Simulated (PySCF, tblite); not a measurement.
**CH6O4TiZn, a small molecule taken as a stand-in for a surface group (titanium hydroxide): NMR shifts, core binding energies and electronic excitations**

What NMR shifts, core binding energies and electronic excitations should one expect for `[CH3][Zn][O][Ti]([OH])([OH])[OH]`?

Programs: tblite 0.8.0 and PySCF 2.14.0. All values are calculated, for the isolated system unless a continuum is named. Atoms count from 0, parts from 1.

## 1. The system as given

13 atoms, charge 0, multiplicity 1; geometry: distance geometry start.

## 2. Geometry optimisation with GFN2-xTB

The job: settings as JSON, then the geometry in Å.

```
{"job": {"kind": "relax", "xc": "GFN2-xTB", "basis": "xTB"}, "charge": 0, "multiplicity": 1}
O      3.776476    -1.075282    -1.318789
Ti     2.469312    -0.404342    -0.008861
O      3.330398     0.855131     1.189510
O      1.741991    -1.896255     0.999803
O      1.019655     0.508823    -0.957162
Zn    -0.224493     1.225237    -0.243282
C     -1.614757     2.055902     0.226132
H      3.790518    -1.970289    -1.638852
H      3.753132     1.683624     0.961750
H      0.919052    -2.386612     0.763791
H     -2.086253     1.532077     0.999586
H     -1.386547     2.979434     0.550207
H     -2.278381     2.100418    -0.593396
```

With the program's defaults for keys left out, this is: GFN2-xTB geometry optimisation, gas phase.

Started as:

```
OMP_NUM_THREADS=1 python cluster_run.py task.json out
```

One launch serves the whole session: the jobs run in the order shown.

The log of the run:

```text
step      E/eV     max force
  0    -643.78039    4.406
  1    -644.63207    4.109
  2    -645.50682    1.820
  3    -645.83977    1.660
  4    -645.96861    1.030
  5    -646.06342    0.622
  6    -646.08436    0.443
  7    -646.10815    0.487
  8    -646.11683    0.314
  9    -646.12738    0.366
 10    -646.13659    0.404
 11    -646.15490    0.500
 12    -646.17049    0.396
 13    -646.17847    0.246
 14    -646.18269    0.210
 15    -646.18729    0.223
 16    -646.19298    0.298
 17    -646.20203    0.475
 18    -646.21517    0.699
 19    -646.23143    0.752
 20    -646.25040    0.533
 21    -646.26840    0.455
 22    -646.27373    0.752
 23    -646.27697    0.649
 24    -646.29201    0.238
 25    -646.29985    0.218
 26    -646.33104    0.473
 27    -646.34080    0.452
 28    -646.35292    0.298
 29    -646.36073    0.271
 30    -646.36909    0.271
 31    -646.38296    0.481
 32    -646.40086    0.558
 33    -646.41660    0.406
 34    -646.42598    0.266
 35    -646.43195    0.267
 36    -646.44076    0.398
 37    -646.45924    0.600
 38    -646.48279    0.598
 39    -646.49599    0.472
 40    -646.50379    0.312
 41    -646.50873    0.240
 42    -646.51302    0.279
 43    -646.51846    0.228
 44    -646.52273    0.343
 45    -646.52652    0.187
 46    -646.52942    0.110
 47    -646.53120    0.127
 48    -646.53328    0.140
 49    -646.53582    0.188
 50    -646.53887    0.198
 51    -646.54241    0.241
 52    -646.54734    0.235
 53    -646.55237    0.177
 54    -646.55626    0.221
 55    -646.55893    0.201
 56    -646.56245    0.177
 57    -646.56641    0.134
 58    -646.56856    0.154
 59    -646.57099    0.127
 60    -646.57373    0.152
 61    -646.57726    0.166
 62    -646.58045    0.140
 63    -646.58294    0.100
 64    -646.58449    0.104
 65    -646.58576    0.100
 66    -646.58693    0.098
 67    -646.58810    0.080
 68    -646.58961    0.090
 69    -646.59179    0.130
 70    -646.59376    0.170
 71    -646.59564    0.143
 72    -646.59682    0.084
 73    -646.59758    0.102
 74    -646.59865    0.090
 75    -646.60011    0.080
 76    -646.60159    0.085
 77    -646.60275    0.191
 78    -646.60420    0.204
 79    -646.60616    0.122
 80    -646.60701    0.087
 81    -646.60755    0.071
 82    -646.60789    0.043
 83    -646.60809    0.045
 84    -646.60832    0.044
 85    -646.60864    0.050
 86    -646.60900    0.062
 87    -646.60951    0.059
 88    -646.61001    0.056
 89    -646.61042    0.042
 90    -646.61074    0.054
 91    -646.61107    0.061
 92    -646.61156    0.064
 93    -646.61223    0.094
 94    -646.61308    0.105
 95    -646.61417    0.125
 96    -646.61551    0.152
 97    -646.61684    0.153
 98    -646.61798    0.113
 99    -646.61889    0.105
100    -646.61960    0.056
101    -646.62016    0.079
102    -646.62069    0.127
103    -646.62131    0.047
104    -646.62163    0.036
105    -646.62185    0.039
106    -646.62199    0.062
107    -646.62214    0.054
108    -646.62268    0.053
109    -646.62316    0.063
110    -646.62435    0.078
111    -646.62573    0.148
112    -646.62655    0.091
113    -646.62674    0.294
114    -646.62763    0.142
115    -646.62821    0.062
116    -646.62861    0.058
117    -646.62904    0.055
118    -646.62930    0.098
119    -646.62964    0.063
120    -646.63011    0.048
121    -646.63030    0.057
122    -646.63065    0.065
123    -646.63095    0.076
124    -646.63135    0.074
125    -646.63176    0.063
126    -646.63229    0.083
127    -646.63299    0.090
128    -646.63385    0.089
129    -646.63467    0.061
130    -646.63522    0.062
131    -646.63551    0.051
132    -646.63580    0.056
133    -646.63606    0.068
134    -646.63631    0.039
135    -646.63652    0.032
136    -646.63667    0.060
137    -646.63678    0.033
138    -646.63689    0.022
139    -646.63701    0.021
140    -646.63708    0.023
141    -646.63713    0.022
142    -646.63718    0.022
143    -646.63724    0.024
144    -646.63732    0.029
145    -646.63742    0.041
146    -646.63755    0.048
147    -646.63776    0.060
148    -646.63807    0.074
149    -646.63861    0.108
150    -646.63927    0.120
151    -646.64005    0.118
152    -646.64122    0.084
153    -646.64106    0.267
154    -646.64205    0.058
155    -646.64189    0.121
156    -646.64260    0.047
157    -646.64282    0.053
158    -646.64325    0.122
159    -646.64342    0.017
160    -646.64350    0.025
161    -646.64359    0.055
162    -646.64366    0.033
163    -646.64374    0.020
164    -646.64382    0.028
165    -646.64389    0.026
166    -646.64396    0.022
167    -646.64403    0.024
168    -646.64409    0.033
169    -646.64415    0.024
170    -646.64419    0.018
171    -646.64425    0.017
172    -646.64428    0.021
173    -646.64432    0.021
174    -646.64434    0.014
175    -646.64436    0.011
176    -646.64437    0.015
177    -646.64439    0.019
178    -646.64442    0.020
179    -646.64444    0.019
180    -646.64446    0.022
181    -646.64448    0.021
182    -646.64451    0.024
183    -646.64455    0.018
184    -646.64458    0.013
185    -646.64460    0.012
186    -646.64462    0.012
187    -646.64464    0.011
188    -646.64466    0.010
189    -646.64468    0.011
190    -646.64471    0.018
191    -646.64473    0.017
192    -646.64475    0.015
193    -646.64478    0.010
194    -646.64479    0.011
195    -646.64481    0.009
196    -646.64482    0.008
197    -646.64483    0.006
```

Relaxation path:

```tsv
step	energy from step 0 (eV)	largest force (eV/Å)
0	0.0000	4.4060
8	-2.3364	0.3140
16	-2.4126	0.2977
24	-2.5116	0.2378
32	-2.6205	0.5573
40	-2.7234	0.3115
48	-2.7529	0.1401
56	-2.7821	0.1771
64	-2.8041	0.1039
72	-2.8164	0.0833
80	-2.8266	0.0867
88	-2.8296	0.0554
96	-2.8351	0.1524
104	-2.8412	0.0356
112	-2.8462	0.0909
120	-2.8497	0.0474
128	-2.8535	0.0891
136	-2.8563	0.0597
144	-2.8569	0.0290
152	-2.8608	0.0842
160	-2.8631	0.0251
168	-2.8637	0.0337
176	-2.8640	0.0154
184	-2.8642	0.0127
192	-2.8644	0.0149
197	-2.8644	0.0065
```

Distances of close pairs at the start and the end, largest changes first:

```tsv
bond	before (Å)	after (Å)	change (Å)
O2–Zn5	3.851	2.257	-1.593
Ti1–Zn5	3.157	2.703	-0.454
Zn5–C6	1.686	2.029	+0.343
O4–Zn5	1.603	1.884	+0.280
Ti1–O4	1.958	1.698	-0.260
O0–Ti1	1.968	1.735	-0.233
Ti1–H9	2.632	2.423	-0.210
Ti1–O3	1.942	1.736	-0.206
```

## 3. Geometry optimisation at PBE0-D3(BJ)/def2-SVP

The job: settings as JSON, then the geometry in Å.

```
{"job": {"xc": "PBE0", "basis": "def2-SVP", "d3": "d3bj", "grid": 2, "kind": "geom", "shake": 0.01}, "charge": 0, "multiplicity": 1}
O      2.603623    -0.887921    -1.056783
Ti     1.123904    -1.155168    -0.160288
O      0.824367     0.257915     0.948660
O      1.261342    -2.692609     0.625126
O     -0.292237    -1.069413    -1.096617
Zn    -1.008726     0.504519    -0.317329
C     -2.257525     2.014947     0.156626
H      3.172148    -1.419619    -1.594617
H      1.546758     0.904259     1.142586
H      0.559852    -3.391683     0.583786
H     -2.692998     1.842421     1.149573
H     -1.720043     2.954922     0.185254
H     -3.110257     2.120058    -0.558573
```

The log of the run:

```text
step   0  E = -2970.27708398  max force = 0.058987
step   1  E = -2970.28535691  max force = 0.030689
step   2  E = -2970.28970722  max force = 0.004585
step   3  E = -2970.28992528  max force = 0.003684
step   4  E = -2970.29026716  max force = 0.005268
step   5  E = -2970.29058560  max force = 0.006849
step   6  E = -2970.29088049  max force = 0.004507
step   7  E = -2970.29106599  max force = 0.001720
step   8  E = -2970.29120070  max force = 0.002024
step   9  E = -2970.29130315  max force = 0.002704
step  10  E = -2970.29138463  max force = 0.001551
step  11  E = -2970.29142627  max force = 0.001016
step  12  E = -2970.29145955  max force = 0.001374
step  13  E = -2970.29149901  max force = 0.002059
step  14  E = -2970.29158945  max force = 0.002461
step  15  E = -2970.29187237  max force = 0.003062
step  16  E = -2970.28611194  max force = 0.023437
step  17  E = -2970.29233793  max force = 0.004921
step  18  E = -2970.28924359  max force = 0.019334
step  19  E = -2970.29260642  max force = 0.007261
step  20  E = -2970.29232804  max force = 0.011443
step  21  E = -2970.29298789  max force = 0.005310
step  22  E = -2970.29340292  max force = 0.002005
step  23  E = -2970.29130214  max force = 0.007004
step  24  E = -2970.29318199  max force = 0.002851
step  25  E = -2970.29343652  max force = 0.002183
step  26  E = -2970.29359157  max force = 0.001781
step  27  E = -2970.29371370  max force = 0.001703
step  28  E = -2970.29376683  max force = 0.002681
step  29  E = -2970.29384462  max force = 0.001824
step  30  E = -2970.29389503  max force = 0.001183
step  31  E = -2970.29393639  max force = 0.001145
step  32  E = -2970.29395621  max force = 0.000888
step  33  E = -2970.29396458  max force = 0.000617
step  34  E = -2970.29397093  max force = 0.000496
step  35  E = -2970.29397604  max force = 0.000689
step  36  E = -2970.29397912  max force = 0.000620
step  37  E = -2970.29397980  max force = 0.000340
optimisation converged
```

It took 13 min on 1 thread of Intel Xeon Platinum 8375C at 2.90GHz, shared host; peak memory 0.83 GiB.

Relaxation path: (not every step is listed) (the energy doesn't fall at every step)

```tsv
step	energy from step 0 (eV)	largest force component (eV/Å)
0	0.0000	3.0332
1	-0.2251	1.5781
2	-0.3435	0.2358
3	-0.3494	0.1894
4	-0.3587	0.2709
5	-0.3674	0.3522
6	-0.3754	0.2318
7	-0.3805	0.0884
8	-0.3841	0.1041
10	-0.3891	0.0798
12	-0.3912	0.0707
14	-0.3947	0.1265
16	-0.2457	1.2052
18	-0.3309	0.9942
20	-0.4148	0.5884
22	-0.4441	0.1031
24	-0.4380	0.1466
26	-0.4492	0.0916
28	-0.4540	0.1379
30	-0.4575	0.0608
32	-0.4591	0.0457
33	-0.4593	0.0317
34	-0.4595	0.0255
35	-0.4597	0.0354
36	-0.4597	0.0319
37	-0.4598	0.0175
```

Close pairs (by a distance rule), those that changed most:

```tsv
bond	before (Å)	after (Å)	change (Å)
O2–Zn5	2.241	2.049	-0.193
Ti1–O2	1.821	1.922	+0.101
Ti1–Zn5	2.707	2.797	+0.091
Ti1–H9	2.424	2.507	+0.083
Zn5–C6	2.016	1.944	-0.072
Ti1–O3	1.732	1.801	+0.069
O4–Zn5	1.897	1.947	+0.050
O0–Ti1	1.751	1.800	+0.050
```

The final coordinates are the input of the step that follows.

```tsv
at the end point	value
point group (found at 0.08 Å tolerance)	C1
rotational constants (GHz, main isotopes)	3.508, 0.776, 0.750
dipole moment (D)	1.68
```

## 4. NMR shieldings: PBE0/pcSseg-1

The job: settings as JSON, then the geometry in Å.

```
{"job": {"kind": "nmr", "xc": "PBE0", "basis": "pcSseg-1"}, "charge": 0, "multiplicity": 1}
O      2.875182    -0.621926    -1.065030
Ti     1.423148    -1.054958    -0.092950
O      0.777713     0.398267     0.985964
O      1.672533    -2.575397     0.839568
O     -0.008730    -1.031459    -0.997134
Zn    -0.935327     0.448834    -0.136696
C     -2.491487     1.611386    -0.064038
H      2.895402    -0.325927    -1.979592
H      1.151857     0.896418     1.715664
H      1.061578    -3.310989     0.938519
H     -2.981232     1.547897     0.920357
H     -2.199818     2.661193    -0.224839
H     -3.230247     1.339724    -0.832615
```

With the program's defaults for keys left out, this is: GIAO PBE0/pcSseg-1 NMR shielding, non-relativistic, gas phase.

The log of the run:

```text
coarse grid: 55624 points
cycle   1  E = -2969.9473749005  dE =  2.305e-01  |g| = 2.016e+00  |ddm| = 3.763e+00
cycle   2  E = -2958.8874724078  dE =  1.106e+01  |g| = 8.999e+00  |ddm| = 3.612e+00
cycle   3  E = -2970.2235498289  dE = -1.134e+01  |g| = 1.660e+00  |ddm| = 2.962e+00
cycle   4  E = -2970.4833226674  dE = -2.598e-01  |g| = 8.281e-01  |ddm| = 1.029e+00
cycle   5  E = -2970.5838173136  dE = -1.005e-01  |g| = 1.739e-01  |ddm| = 3.256e-01
cycle   6  E = -2970.5876704020  dE = -3.853e-03  |g| = 8.266e-02  |ddm| = 1.137e-01
cycle   7  E = -2970.5888060786  dE = -1.136e-03  |g| = 3.469e-02  |ddm| = 4.604e-02
cycle   8  E = -2970.5889571524  dE = -1.511e-04  |g| = 1.925e-03  |ddm| = 1.417e-02
cycle   9  E = -2970.5889575101  dE = -3.578e-07  |g| = 1.402e-03  |ddm| = 2.042e-03
final grid: 114568 points
cycle  10  E = -2970.5890379540  dE =  1.630e-06  |g| = 3.338e-03  |ddm| = 2.635e-03
cycle  11  E = -2970.5890230419  dE =  1.491e-05  |g| = 9.612e-03  |ddm| = 6.219e-03
cycle  12  E = -2970.5890398942  dE = -1.685e-05  |g| = 1.002e-03  |ddm| = 4.603e-03
cycle  13  E = -2970.5890400937  dE = -1.995e-07  |g| = 1.062e-04  |ddm| = 5.953e-04
cycle  14  E = -2970.5890400954  dE = -1.685e-09  |g| = 1.198e-05  |ddm| = 5.783e-05
cycle  15  E = -2970.5890400954  dE = -2.728e-11  |g| = 7.085e-06  |ddm| = 9.030e-06
converged SCF energy = -2970.5890400954

GIAO shielding tensors (ppm)
atom      isotropic    diamagn.    paramagn.     s11        s22        s33       span
  0 O       19.518     396.615    -377.097   -354.711    115.599    297.666    652.377
  1 Ti    -235.051    1606.658   -1841.709   -478.364   -164.213    -62.576    415.788
  2 O      223.381     394.743    -171.363     83.564    285.950    300.628    217.064
  3 O       21.768     396.525    -374.757   -347.348    114.016    298.635    645.983
  4 O     -392.494     404.177    -796.671   -761.610   -691.198    275.328   1036.938
  5 Zn    1689.039    2524.380    -835.342   1432.690   1476.672   2157.754    725.065
  6 C      206.536     247.841     -41.305    198.575    206.750    214.283     15.708
  7 H       23.536      32.395      -8.859     16.092     25.064     29.453     13.361
  8 H       27.766      32.518      -4.752     23.211     23.772     36.314     13.103
  9 H       23.668      32.317      -8.648     16.286     25.129     29.590     13.304
 10 H       31.626      28.976       2.650     25.949     28.305     40.623     14.674
 11 H       31.633      29.056       2.577     25.955     28.318     40.626     14.672
 12 H       31.497      28.543       2.954     25.801     27.938     40.753     14.952
```

Run time: 46 s. Hardware: 1 thread of Intel Xeon Platinum 8375C at 2.90GHz, shared host; peak memory 1.2 GiB.

Shifts follow as δ = σ(reference) − σ, with reference shieldings (ppm) from runs at the same level and on the same kind of geometry: 1H TMS 31.27, 13C TMS 184.4, 17O H2O 334.6. The references are single molecules in the gas phase, so shifts against H2O, NH3, PH3, H3PO4 or CFCl3 are not on the usual liquid scales and can be off by tens of ppm.

```tsv
atoms	environment	σ (ppm)	δ (ppm)
C6	carbon bonded to Zn, 3 H	206.5	-22.1
H7	hydrogen on an oxygen bonded to Ti	23.54	7.73
H9	hydrogen on an oxygen bonded to Ti	23.67	7.60
H8	hydrogen on an oxygen bonded to Ti, Zn	27.77	3.50
H12	hydrogen on a carbon bonded to Zn	31.50	-0.23
H10	hydrogen on a carbon bonded to Zn	31.63	-0.36
H11	hydrogen on a carbon bonded to Zn	31.63	-0.37
O4	oxygen bonded to Ti, Zn	-392.5	727.1
O0	oxygen bonded to Ti, H	19.5	315.0
O3	oxygen bonded to Ti, H	21.8	312.8
O2	oxygen bonded to Ti, Zn, H	223.4	111.2
Ti1		-235	–
Zn5		1689	–
```

Charges from the same density, by scheme (e):

```tsv
atoms	Mulliken	IAO	Hirshfeld	ESP fit
O0	-0.65	-0.76	-0.36	-0.79
Ti1	1.48	1.42	0.66	1.48
O2	-0.75	-0.93	-0.34	-1.00
O3	-0.65	-0.76	-0.36	-0.78
O4	-0.73	-0.87	-0.42	-0.79
Zn5	0.82	1.33	0.51	0.93
C6	-0.64	-0.95	-0.27	-1.01
```

Mayer bond orders: O0–Ti1 0.95, Ti1–O2 0.52, Ti1–O3 0.95, Ti1–O4 1.45, O4–Zn5 0.45, Zn5–C6 0.94, O2–Zn5 0.28.

[end of part 1 of 2]
